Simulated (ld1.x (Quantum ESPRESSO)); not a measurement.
# Pa: generating and testing a TM potential

Aim: build the potential from the settings below, then test how well it stands in for the atom: other configurations, scattering, ghost states and the plane-wave cutoff that it needs.

Program: ld1.x (Quantum ESPRESSO) 7.5. Reference atom: LDA (PW92), scalar-relativistic, spherical and spin-unpolarised. All values are calculated.

## 1. The atom and the settings

The settings as typed:

```json
{
  "element": "protactinium (Pa, Z = 91)",
  "type": "norm-conserving Troullier–Martins (Kleinman–Bylander form)",
  "frozen core": "[Rn]",
  "valence charge": "5",
  "reference configuration": "5f2 6d1 7s2 7p0",
  "partial waves": "7s (bound): rc 3.00 bohr; 7p (bound, empty): rc 4.15 bohr; 5f (bound): rc 1.45 bohr; 6d (bound): rc 2.64 bohr",
  "local potential": "the d channel",
  "core correction": "a·sin(br)/r model core, default radius (core density twice the valence density)"
}
```

The outer shells as boxes (Hund's rule for the drawing; the calculation is spin-unpolarised):

```
[Rn] core
5f [↑ ][↑ ][  ][  ][  ][  ][  ]
6d [↑ ][  ][  ][  ][  ]
7s [↑↓]
7p [  ][  ][  ]
```

The nodes and maxima of the atom's own shells, from an earlier all-electron run, set the scale for the radii.

All-electron outer shells of the reference configuration (LDA (PW92), scalar-relativistic, ld1.x):

```json
{"shell": "6s", "level (eV)": "-45.91", "outermost node (bohr)": "0.80", "outermost maximum (bohr)": "1.39"}
{"shell": "6p", "level (eV)": "-22.53", "outermost node (bohr)": "0.91", "outermost maximum (bohr)": "1.65"}
{"shell": "7s", "level (eV)": "-4.32", "outermost node (bohr)": "1.79", "outermost maximum (bohr)": "3.54"}
{"shell": "6d", "level (eV)": "-2.50", "outermost node (bohr)": "1.10", "outermost maximum (bohr)": "2.49"}
{"shell": "5f", "level (eV)": "-2.50", "outermost node (bohr)": "0.45", "outermost maximum (bohr)": "1.11"}
{"shell": "7p", "level (eV)": "-1.24", "outermost node (bohr)": "2.27", "outermost maximum (bohr)": "5.02"}
```

## 2. Generation

Contents of Pa.in:

```
 &input
   title='Pa', zed=91., rel=1, dft='PW', iswitch=3,
   config='[Rn] 5f2 6d1 7s2 7p0',
   nld=4, rlderiv=4.50, eminld=-2.0, emaxld=5.0, deld=0.02
 /
 &inputp
   pseudotype=2, tm=.true., lloc=2,
   nlcc=.true.,
   file_pseudopw='Pa.UPF', file_wfcaegen='ae.wfc', file_wfcncgen='nc.wfc', file_beta='beta', file_chi='chi'
 /
4
7S  1  0   2.00   0.00  3.00  3.00  0.0
7P  2  1   0.00   0.00  4.15  4.15  0.0
5F  4  3   2.00   0.00  1.45  1.45  0.0
6D  3  2   1.00   0.00  2.64  2.64  0.0
 &test
   configts(1)='5f2 6d1 7s2 7p0'
 /
```

Launch:

```console
ld1.x < Pa.in > Pa.out
```

Output in Pa.out (without the banner and most projector matrices):

```text
     Program LD1 v.7.5
     --------------------------- All-electron run ----------------------------

     Pa
     scalar relativistic calculation

     atomic number is 91.00
     dft =PW   lsd =0 sic =0 latt =0  beta=0.20 tr2=1.0E-14
     Exchange-correlation= PW
                           (   1   4   0   0   0   0   0)
     mesh =1291 r(mesh) = 100.90107 a.u. xmin = -7.00 dx = 0.01250
     1 Ry =  13.60569312 eV, c = 137.03599908

     n l     nl                  e(Ry)          e(Ha)          e(eV)
     1 0     1S 1( 2.00)     -8303.1685     -4151.5842   -112970.3626
     2 0     2S 1( 2.00)     -1546.0596      -773.0298    -21035.2127
     2 1     2P 1( 6.00)     -1288.9211      -644.4606    -17536.6651
     3 0     3S 1( 2.00)      -388.8037      -194.4019     -5289.9444
     3 1     3P 1( 6.00)      -317.2675      -158.6338     -4316.6444
     4 0     4S 1( 2.00)       -98.2570       -49.1285     -1336.8552
     4 1     4P 1( 6.00)       -74.8871       -37.4436     -1018.8911
     3 2     3D 1(10.00)      -254.2637      -127.1318     -3459.4332
     5 0     5S 1( 2.00)       -21.6629       -10.8314      -294.7387
     5 1     5P 1( 6.00)       -14.4700        -7.2350      -196.8745
     4 2     4D 1(10.00)       -51.0643       -25.5321      -694.7648
     6 0     6S 1( 2.00)        -3.3742        -1.6871       -45.9082
     5 2     5D 1(10.00)        -6.8457        -3.4229       -93.1411
     4 3     4F 1(14.00)       -25.6636       -12.8318      -349.1715
     6 1     6P 1( 6.00)        -1.6557        -0.8279       -22.5276
     5 3     5F 1( 2.00)        -0.1836        -0.0918        -2.4984
     6 2     6D 1( 1.00)        -0.1839        -0.0919        -2.5017
     7 0     7S 1( 2.00)        -0.3175        -0.1587        -4.3193
     7 1     7P 1( 0.00)        -0.0909        -0.0455        -1.2372

     final scf error:  8.1E-15 reached in  34 iterations

     Etot =  -54384.510512 Ry,  -27192.255256 Ha, -739938.960666 eV

     Ekin =   63734.407729 Ry,   31867.203865 Ha,  867150.792940 eV
     Encl = -137511.746818 Ry,  -68755.873409 Ha,-1870942.628008 eV
     Eh   =   20291.104607 Ry,   10145.552303 Ha,  276074.542405 eV
     Exc  =    -898.276030 Ry,    -449.138015 Ha,  -12221.668003 eV

     normalization and overlap integrals

     s(1S/1S) =  1.000000  <r> =   0.0139  <r2> =    0.0003  r(max) =   0.0082
     s(2S/2S) =  1.000000  <r> =   0.0582  <r2> =    0.0040  r(max) =   0.0492
     s(2P/2P) =  1.000000  <r> =   0.0541  <r2> =    0.0036  r(max) =   0.0419
     s(3S/3S) =  1.000000  <r> =   0.1503  <r2> =    0.0259  r(max) =   0.1390
     s(3P/3P) =  1.000000  <r> =   0.1543  <r2> =    0.0276  r(max) =   0.1407
     s(4S/4S) =  1.000000  <r> =   0.3260  <r2> =    0.1199  r(max) =   0.3093
     s(4P/4P) =  1.000000  <r> =   0.3509  <r2> =    0.1398  r(max) =   0.3293
     s(3D/3D) =  1.000000  <r> =   0.1403  <r2> =    0.0230  r(max) =   0.1152
     s(5S/5S) =  1.000000  <r> =   0.6814  <r2> =    0.5189  r(max) =   0.6467
     s(5P/5P) =  1.000000  <r> =   0.7679  <r2> =    0.6618  r(max) =   0.7147
     s(4D/4D) =  1.000000  <r> =   0.3644  <r2> =    0.1528  r(max) =   0.3334
     s(6S/6S) =  1.000000  <r> =   1.5066  <r2> =    2.5359  r(max) =   1.3863
     s(5D/5D) =  1.000000  <r> =   0.9070  <r2> =    0.9346  r(max) =   0.8201
     s(4F/4F) =  1.000000  <r> =   0.3623  <r2> =    0.1539  r(max) =   0.2906
     s(6P/6P) =  1.000000  <r> =   1.8639  <r2> =    3.9140  r(max) =   1.6514
     s(5F/5F) =  1.000000  <r> =   1.6137  <r2> =    3.3665  r(max) =   1.1070
     s(6D/6D) =  1.000000  <r> =   3.3222  <r2> =   13.2040  r(max) =   2.4946
     s(7S/7S) =  1.000000  <r> =   4.1028  <r2> =   19.0137  r(max) =   3.5400
     s(7P/7P) =  1.000000  <r> =   6.0249  <r2> =   41.5125  r(max) =   5.0236

     ------------------------ End of All-electron run ------------------------

     --------------------- Generating NC pseudopotential ---------------------

      Generating local pot.: lloc=2, matching radius rcloc =   2.6400

      Computing core charge for nlcc:

       r > 2.53 : true rho core
       r < 2.53 : rho core = a sin(br)/r    a=   1.74  b=   1.07

      Integrated core pseudo-charge :   5.28

      Wfc   7S  rcut= 2.972  Using Troullier-Martins method

      Wfc   7P  rcut= 4.113  Using Troullier-Martins method

      Wfc   5F  rcut= 1.439  Using Troullier-Martins method

     ------------------- End of pseudopotential generation -------------------

     [... the all-electron block is printed once more ...]


     Computing logarithmic derivative in   4.51728
     Computing logarithmic derivative in   4.51728
     Computing the partial wave expansion
     R is outside the sphere for l=    0 j= 0.00
     R is outside the sphere for l=    1 j= 0.00
       no projector for channel:   2
     R is outside the sphere for l=    3 j= 0.00

     ---------------------- Testing the pseudopotential ----------------------

     Pa
     scalar relativistic calculation

     atomic number is 91.00   valence charge is  5.00
     dft =PW   lsd =0 sic =0 latt =0  beta=0.20 tr2=1.0E-14
     mesh =1291 r(mesh) = 100.90107 xmin = -7.00 dx = 0.01250

     n l     nl             e AE (Ry)        e PS (Ry)    De AE-PS (Ry)
     4 3     5F   1( 2.00)       -0.18363       -0.18358       -0.00004
     3 2     6D   1( 1.00)       -0.18387       -0.18387       -0.00000
     1 0     7S   1( 2.00)       -0.31746       -0.31746       -0.00000
     2 1     7P   1( 0.00)       -0.09093       -0.09093       -0.00000

     eps = 1.5E-15  iter = 11

     Etot =  -54384.510512 Ry,  -27192.255256 Ha, -739938.960666 eV
     Etotps =   -12.243281 Ry,      -6.121641 Ha,    -166.578330 eV

     Ekin =      21.012515 Ry,      10.506257 Ha,     285.889829 eV
     Encl =     -20.825380 Ry,     -10.412690 Ha,    -283.343731 eV
     Ehrt =       7.899563 Ry,       3.949781 Ha,     107.479027 eV
     Ecxc =      -6.893743 Ry,      -3.446871 Ha,     -93.794148 eV
     (Ecc =      -3.500068 Ry,      -1.750034 Ha,     -47.620856 eV)
     Epseu=     -13.436236 Ry,      -6.718118 Ha,    -182.809307 eV

     ---------------------- End of pseudopotential test ----------------------
```

Wall time 4.9 s (1 thread of Neoverse-V1, shared host). This counts the later configuration tests of the new file too.

All-electron and pseudo partial waves u(r) = r·R(r), from the program's wave files:

```tsv
r (bohr)	5f AE	5f PS	7s AE	7s PS
0.208	-0.3851	0.0149	-0.0889	0.0248
0.415	-0.0921	0.1689	0.0833	0.0490
0.622	0.4255	0.4890	0.1510	0.0722
0.830	0.7262	0.7508	-0.0625	0.0944
1.038	0.8286	0.8380	-0.2365	0.1156
1.245	0.8206	0.8212	-0.2764	0.1370
1.453	0.7618	0.7618	-0.2105	0.1608
1.660	0.6846	0.6846	-0.0887	0.1895
1.868	0.6044	0.6044	0.0514	0.2270
2.075	0.5292	0.5292	0.1849	0.2755
2.282	0.4614	0.4614	0.3007	0.3356
2.490	0.4016	0.4016	0.3946	0.4028
2.698	0.3498	0.3498	0.4659	0.4665
2.905	0.3054	0.3054	0.5161	0.5161
3.113	0.2670	0.2670	0.5485	0.5485
3.320	0.2343	0.2343	0.5658	0.5658
3.528	0.2059	0.2059	0.5709	0.5709
3.735	0.1816	0.1816	0.5662	0.5662
3.943	0.1604	0.1604	0.5540	0.5540
4.150	0.1421	0.1421	0.5361	0.5361
4.358	0.1261	0.1261	0.5139	0.5139
4.565	0.1121	0.1121	0.4890	0.4890
4.773	0.0997	0.0997	0.4620	0.4620
4.980	0.0889	0.0889	0.4342	0.4342
5.188	0.0794	0.0794	0.4059	0.4059
5.395	0.0709	0.0709	0.3778	0.3778
```

(Part 1 of 2 ends here.)
